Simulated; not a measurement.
# NbRu: the cost of one run

Method: DFT PBE, scalar-relativistic, plane waves, PAW.

3 further runs of the same task are left out: 1 that didn't finish, 2 set aside as unsound or not needed.

### 1 The structure to begin with

It takes space group Pm-3m (No. 221, cubic). The conventional cell has a = 3.173 Å, b = 3.173 Å, c = 3.173 Å, α = 90.00°, β = 90.00°, γ = 90.00°. Around Nb (site symmetry m-3m) lie 8 Ru at 2.75 Å. Ru (site symmetry m-3m) is surrounded by 8 Nb at 2.75 Å.

As a file:

```
Nb Ru
1.0
     3.17332    0.00000    0.00000
     0.00000    3.17332    0.00000
     0.00000    0.00000    3.17332
Nb Ru
1 1
Cartesian
  0.0000 0.0000 0.0000
  1.5867 1.5867 1.5867
```

This cell was relaxed beforehand with the same method: volume 15.98 Å³/atom, gap on the mesh none (metal).

### 2 The bulk in the plane's own cell

The same crystal, re-cut so that c stands normal to the (111) plane; its mesh matches that of the cells to come, so errors of the mesh cancel.

input.yaml

```yaml
crystal:
  lattice:
    - [4.4877476712, 0.0, 0.0]
    - [-2.2438738356, 3.886503489, 0.0]
    - [0.0, 0.0, 5.4963459444]
  atoms:
    - { symbol: Nb, position: [0.0, 0.0, 0.0] }
    - { symbol: Nb, position: [0.6666666667, 0.3333333333, 0.3333333333] }
    - { symbol: Nb, position: [0.3333333333, 0.6666666667, 0.6666666667] }
    - { symbol: Ru, position: [0.3333333333, 0.6666666667, 0.1666666667] }
    - { symbol: Ru, position: [1.0, 1.0, 0.5] }
    - { symbol: Ru, position: [0.6666666667, 0.3333333333, 0.8333333333] }
basis:
  ecutwfc: 420
kpoints:
  mp_grid: { grid: [12, 12, 6] }
hamiltonian:
  xc: pbe
scf:
  occupations: { method: gaussian, width: 0.1 }
output:
  forces: true
  stress: true
  eigenvalues: true
```

The run is started by

```
dft run input.yaml --threads 2 --pin off --max-ram 5120MiB --backend cpu --events-out ev --progress --plain --runs-dir out
```

What time and memory should one allow on 2 threads of Intel Xeon 6975P-C (Granite Rapids), shared host?

About 7.2 s, with a peak of 0.64 GiB.
